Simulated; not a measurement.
# TiSi8Mo3: the cost of one run

Program: an electronic-structure code. Level of theory: DFT PBE, scalar-relativistic, plane waves, PAW, unless a step names another level. These are calculated values, not measurements.

1 further run of the same task is left out (it didn't finish). Runs told in other sessions of the task aren't counted.

## Step 1: The starting structure

It takes space group C222 (No. 21, orthorhombic). Conventional cell: a = 4.646 Å, b = 8.265 Å, c = 8.597 Å, α = 90.00°, β = 90.00°, γ = 90.00°. Ti (site symmetry 222) has 10 Si at 2.55 to 2.88 Å in its first shell of neighbours. Si (site symmetry 2) has 5 Si at 2.48 to 2.83 Å and 2 Mo at 2.57 Å and 3 Ti at 2.64 to 2.88 Å in its first shell of neighbours. Si (site symmetry 2) has 5 Si at 2.52 to 2.75 Å and 5 Mo at 2.56 to 2.80 Å in its first shell of neighbours. Around Si (site symmetry 1) lie 5 Si at 2.48 to 2.78 Å and 1 Ti at 2.55 Å and 4 Mo at 2.56 to 2.82 Å. Around Mo (site symmetry 222) lie 10 Si at 2.56 to 2.80 Å. Around Mo (site symmetry 2) lie 10 Si at 2.56 to 2.82 Å.

As a file:

```cif
data_structure
_symmetry_space_group_name_H-M 'C222'
_symmetry_Int_Tables_number 21
_cell_length_a 4.6463
_cell_length_b 8.2652
_cell_length_c 8.5967
_cell_angle_alpha 90.000
_cell_angle_beta 90.000
_cell_angle_gamma 90.000
_cell_volume 330.14
loop_
_atom_site_label
_atom_site_type_symbol
_atom_site_symmetry_multiplicity
_atom_site_Wyckoff_symbol
_atom_site_fract_x
_atom_site_fract_y
_atom_site_fract_z
_atom_site_occupancy
Ti1 Ti 2 b 0.50000 0.00000 0.00000 1
Si1 Si 4 g 0.50000 0.34823 0.00000 1
Si2 Si 4 h 0.00000 0.33927 0.50000 1
Si3 Si 8 l 0.74785 0.40908 0.24881 1
Mo1 Mo 2 d 0.00000 0.00000 0.50000 1
Mo2 Mo 4 k 0.25000 0.25000 0.24880 1
```

It is the end of an earlier relaxation with the same method, from a generated guess; it needn't be the stable form of this composition. At a tolerance of 0.05 Å it has space group C222 (No. 21); it has 13.76 Å³/atom, an uncorrected energy of -0.45 eV/atom over the elements.

## Step 2: Bands, states and charges

Input file input.yaml:

```yaml
crystal:
  lattice:
    - [2.3231708093, -4.132601236, 0.0]
    - [2.3231708093, 4.132601236, 0.0]
    - [0.0, 0.0, 8.5966813277]
  atoms:
    - { symbol: Ti, position: [0.5, 0.5, 0.0] }
    - { symbol: Si, position: [0.1517691839, 0.8482308161, 0.0] }
    - { symbol: Si, position: [0.6607299705, 0.3392700295, 0.5] }
    - { symbol: Si, position: [0.8482308161, 0.1517691839, 0.0] }
    - { symbol: Si, position: [0.3392700295, 0.6607299705, 0.5] }
    - { symbol: Si, position: [0.338773402, 0.1569330085, 0.2488056519] }
    - { symbol: Si, position: [0.8430669915, 0.661226598, 0.7511943481] }
    - { symbol: Si, position: [0.661226598, 0.8430669915, 0.2488056519] }
    - { symbol: Si, position: [0.1569330085, 0.338773402, 0.7511943481] }
    - { symbol: Mo, position: [0.0, 0.0, 0.5] }
    - { symbol: Mo, position: [0.0, 0.5, 0.2487999475] }
    - { symbol: Mo, position: [0.5, 0.0, 0.7512000525] }
basis:
  ecutwfc: 420
kpoints:
  mp_grid: { grid: [10, 10, 6] }
  band_path:
    path:
      - [[0.0, 0.0, 0.0], [-0.5, 0.5, 0.0], [-0.32900513, 0.67099487, 0.0]]
      - [[0.32900513, 0.32900513, 0.0], [0.0, 0.0, 0.0], [0.0, 0.0, 0.5], [0.32900513, 0.32900513, 0.5]]
      - [[-0.32900513, 0.67099487, 0.5], [-0.5, 0.5, 0.5], [-0.5, 0.5, 0.0]]
      - [[0.0, 0.0, 0.0], [0.0, 0.5, 0.0], [0.0, 0.5, 0.5], [0.0, 0.0, 0.5], [-0.5, 0.5, 0.5]]
    npoints: 10
hamiltonian:
  xc: pbe
scf:
  occupations: { method: gaussian, width: 0.1 }
  n_extra_bands: 30
output:
  forces: true
  stress: true
  eigenvalues: true
  populations: true
  dos: { projected: true, de: 0.02, nscf_kmesh: { grid: [12, 12, 8] } }
  bader: false
  write_density: true
  write_potential: true
  elf: true
  volumetric_format: npy
```

Launch:

```sh
$ dft run input.yaml --threads 4 --pin off --max-ram 8192MiB --backend cpu --events-out ev --progress --plain --runs-dir out
```

Q: Estimate wall time and peak memory on 4 threads of AMD EPYC (Zen 3), shared host.

About 2.9 min, with a peak of 2 GiB.
